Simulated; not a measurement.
# SnO (zincblende type): from bands to localised orbitals, part 3 of 3

Aim: build maximally localised Wannier functions for SnO (zincblende type) from several sets of trial orbitals, and check spreads and centres, and how well the models interpolate the bands. The runs, in order: PBE, anion s p, 6×6×6; PBE, anion s p, 4×4×4; PBE, anion s p, 8×8×8; PBE, anion p, 6×6×6; PBE, cation s and anion p, disentangled, 6×6×6; r2SCAN, anion s p, 6×6×6; r2SCAN, cation s and anion p, disentangled, 6×6×6; r2SCAN, anion p, 6×6×6 (level, trial orbitals, Wannier mesh).

Plane waves, PAW; no spin-orbit coupling unless a run is so named. The steps go on from the part before.

### 8 r2SCAN, cation s and anion p, disentangled, 6×6×6

The input, input.yaml:

```yaml
crystal:
  lattice:
    - [0.0, 2.7082147176, 2.7082147176]
    - [2.7082147176, 0.0, 2.7082147176]
    - [2.7082147176, 2.7082147176, 0.0]
  atoms:
    - { symbol: Sn, position: [0.0, 0.0, 0.0] }
    - { symbol: O, position: [0.25, 0.25, 0.25] }
kpoints:
  mp_grid: { grid: [6, 6, 6] }
  band_path:
    path:
      - [[0.0, 0.0, 0.0], [-0.5, -0.5, 2.295369654291e-33], [-0.375, -0.375, 0.25]]
      - [[-0.375, -7.037746508571e-17, 0.375], [0.0, 0.0, 0.0], [4.372343808266e-18, 4.372343808266e-18, 0.5], [-0.5, -0.25, 0.25], [-0.5, -0.5, 2.295369654291e-33]]
    npoints: 10
hamiltonian:
  xc: r2scan
scf:
  occupations: { method: fermi_dirac, width: 0.02 }
  n_extra_bands: 6
output:
  forces: false
  stress: false
  eigenvalues: true
  wannier:
    kmesh: [6, 6, 6]
    projections: [{ species: Sn, l: s, shell: 5 }, { species: O, l: p, shell: 2 }]
    minimise: true
    write_hr: true
    conv_tol: 1.0e-08
    max_iter: 3000
    disentanglement: { window: [-1.43, 20.57], frozen_window: [1.57, 9.37] }
```

On the command line:

```bash
$ dft run input.yaml --threads 4 --pin off --max-ram 3686MiB --backend cpu --events-out ev --progress --plain --runs-dir out
```

The log of the run, shortened:

```text
Warning: RAYON_NUM_THREADS=4 ignored (pool sized by the plan → 4); use --threads N
scf.n_extra_bands = 6 over 10 filled bands (N_el = 20.0): the run solves 16 bands
[...]
Pseudopotentials: kind: paw
Pseudopotential: Sn, paw, valence charge 14, recommended cutoff 500 eV (meta_gga), Sn.paw
Pseudopotential: O, paw, valence charge 6, recommended cutoff 500 eV (meta_gga), O.paw
Functional definition: r2SCAN
[...]
Crystal: 2 atoms, lattice volume = 39.726 Å³
Basis set: ecut = 500 eV, 965 PW (Γ), exchange–correlation on 120×120×120 points (64 copies of the dense FFT grid, shifted against one another)
[...]
  k-point 0: bands = ["-14.0225", "-14.0225", "-14.0225", "-13.9772", "-13.9772", "-11.6362", "2.1085", "4.6100", "4.6100", "4.6100", "13.2620", "13.2620", "13.2620", "18.0843", "20.4724", "20.4724"]
[...]
Wannier search: line search 1 of at most 3000: gauge-dependent spread (as the search counts it) 2.7578015 Å², largest recent change 1.2e0 Å² and fall left 2.0e-2 Å² against conv_tol 1.0e-8 Å², 0 stops escaped
WARN: <dir> by an estimate from the overlaps, the levels of the selected subspace lie 0.197 eV from the frozen bands on average, midway between mesh points. Up to 0.02 eV counts as a good interpolation. More projections, another frozen window or a finer output.wannier.kmesh can bring them closer
```

Wall time 2.7 s (4 threads of Arm Neoverse V2, shared host); peak memory 0.44 GiB.

The windows are typed on the program's own energy scale, on which the last band filled by count tops at 8.62 eV (the bands overlap, so it is not filled everywhere).

The head of wannier.spreads.toml:

```toml
omega_i_ang2 = 10.564490479123307
omega_d_ang2 = 0.47103292724051227
omega_od_ang2 = 1.9579943365248187
omega_total_ang2 = 12.993517742888638
least_projectability = -1.600976642733108e-18
b_vectors_match_mmn = true
n_iter = 31
converged = true
rejected_fitted_steps = 0
dis_converged = true
dis_n_iter = 82
dis_n_moved = 1
dis_level_miss = 0.19715335292400288
```

The functions (centres in Å, on-site energies from the highest level of the last filled band):

```csv
n,x,y,z,spread (Å²),on-site (eV),nearest atoms,distance (Å)
1,-1.359,-1.359,-1.359,4.184,-3.154,4 atoms,2.34
2,1.489,1.100,1.489,2.937,-3.815,O2,0.32
3,1.100,1.489,1.489,2.937,-3.815,O2,0.32
4,1.489,1.489,1.100,2.937,-3.815,O2,0.32
```

Along the path each interpolated band stays within 1.57, 0.06, 1.83, 1.27 eV of the nearest computed level, from the lowest band up; bands outside the frozen window needn't match, and between the mesh's points a coarse mesh lets the others stray too.

Misses of an eV or more mean that the model does not follow those bands.

The least projectability is 0.00: some state is hardly reached by the trial orbitals.

### 9 r2SCAN, anion p, 6×6×6

input.yaml: that of step 8 with these lines changed.

```diff
@@ -26,3 +26,3 @@
     kmesh: [6, 6, 6]
-    projections: [{ species: Sn, l: s, shell: 5 }, { species: O, l: p, shell: 2 }]
+    projections: [{ species: O, l: p, shell: 2 }]
     minimise: true
@@ -31,2 +31 @@
     max_iter: 3000
-    disentanglement: { window: [-1.43, 20.57], frozen_window: [1.57, 9.37] }
```

On the command line:

```bash
$ dft run input.yaml --threads 4 --pin off --max-ram 3686MiB --backend cpu --events-out ev --progress --plain --runs-dir out
```

The log of the run, shortened:

```text
Warning: RAYON_NUM_THREADS=4 ignored (pool sized by the plan → 4); use --threads N
scf.n_extra_bands = 6 over 10 filled bands (N_el = 20.0): the run solves 16 bands
[...]
[... 4 set-up lines as earlier in the session ...]
[...]
Crystal: 2 atoms, lattice volume = 39.726 Å³
[...]
Entropy (-TS):   -0.001251 eV (-0.625 meV/atom)
Fermi energy:    8.593663 eV
[...]
--- Band table (eV; the first three rows and the last of 16) ---
  k-point 0: bands = ["-14.0225", "-14.0225", "-14.0225", "-13.9772", "-13.9772", "-11.6362", "2.1085", "4.6100", "4.6100", "4.6100", "13.2620", "13.2620", "13.2620", "18.0843", "20.4724", "20.4724"]
[...]
Wannier search: line search 1 of at most 3000: gauge-dependent spread (as the search counts it) 1.3785729 Å², largest recent change 9.6e-2 Å² and fall left 1.3e-4 Å² against conv_tol 1.0e-8 Å², 0 stops escaped
```

It took 2.2 s on 4 threads of Arm Neoverse V2, shared host; peak memory 0.39 GiB.

wannier.win names the bands that the functions span: combinations of 8-11 (counted from 1; 10 are filled by count, though the bands overlap). Combinations are drawn from entangled bands, so such a model needn't follow any one band.

The head of wannier.spreads.toml:

```toml
omega_i_ang2 = 8.28728699952854
omega_d_ang2 = 0.25859133074824137
omega_od_ang2 = 0.6272343603806345
omega_total_ang2 = 9.173112690657415
least_projectability = 0.3264402379586229
b_vectors_match_mmn = true
n_iter = 35
converged = true
rejected_fitted_steps = 1
```

The functions (centres in Å, on-site energies from the highest level of the last filled band):

```csv
n,x,y,z,spread (Å²),on-site (eV),nearest atoms,distance (Å)
1,1.182,1.023,1.182,3.058,-3.744,O2,0.41
2,1.685,1.526,1.182,3.058,-3.744,O2,0.41
3,1.182,1.526,1.685,3.058,-3.744,O2,0.41
```

Along the path each interpolated band stays within 0.08, 0.03, 1.75 eV of the nearest computed level, from the lowest band up.

Misses of an eV or more mean that the model does not follow those bands.

### 10 Comparison

```csv
run,functions,total spread (Å²),invariant part (Å²),mean spread (Å²),largest miss of a band (eV),time
"PBE, anion s p, 6×6×6",4,9.129,8.482,2.282,1.82,1.3 s
"PBE, anion s p, 4×4×4",4,8.149,7.473,2.037,1.82,1 s
"PBE, anion s p, 8×8×8",4,9.592,8.956,2.398,1.82,1.9 s
"PBE, anion p, 6×6×6",3,9.077,8.244,3.026,1.80,1.3 s
"PBE, cation s and anion p, disentangled, 6×6×6",4,13.293,10.823,3.323,1.93,1.7 s
"r2SCAN, anion s p, 6×6×6",4,9.298,8.614,2.325,1.76,2.2 s
"r2SCAN, cation s and anion p, disentangled, 6×6×6",4,12.994,10.564,3.248,1.83,2.7 s
"r2SCAN, anion p, 6×6×6",3,9.173,8.287,3.058,1.75,2.2 s
```

### 11 What came out

This closing draws on all 3 parts.

| quantity | value |
| --- | --- |
| total spread, PBE, anion s p, 6×6×6 | 9.13 Å² over 4 functions |
| total spread, PBE, anion s p, 4×4×4 | 8.15 Å² over 4 functions |
| total spread, PBE, anion s p, 8×8×8 | 9.59 Å² over 4 functions |
| total spread, PBE, anion p, 6×6×6 | 9.08 Å² over 3 functions |
| total spread, PBE, cation s and anion p, disentangled, 6×6×6 | 13.29 Å² over 4 functions |
| total spread, r2SCAN, anion s p, 6×6×6 | 9.30 Å² over 4 functions |
| total spread, r2SCAN, cation s and anion p, disentangled, 6×6×6 | 12.99 Å² over 4 functions |
| total spread, r2SCAN, anion p, 6×6×6 | 9.17 Å² over 3 functions |
| centres of the first set | 0.60 Å from the nearest atom |

What this shows: With PBE, anion s p, 6×6×6 the 4 functions move off the atoms, with a mean spread of 2.28 Å²; 93 % of the total is gauge invariant. The total spread goes from 8.15 Å² on 4×4×4 to 9.59 Å² on 8×8×8: finite differences in k understate it on coarse meshes, while the largest miss of a band stays at 1.82 eV. On one set and mesh the functional gives 9.13 (PBE), 9.30 (r2SCAN) Å². 
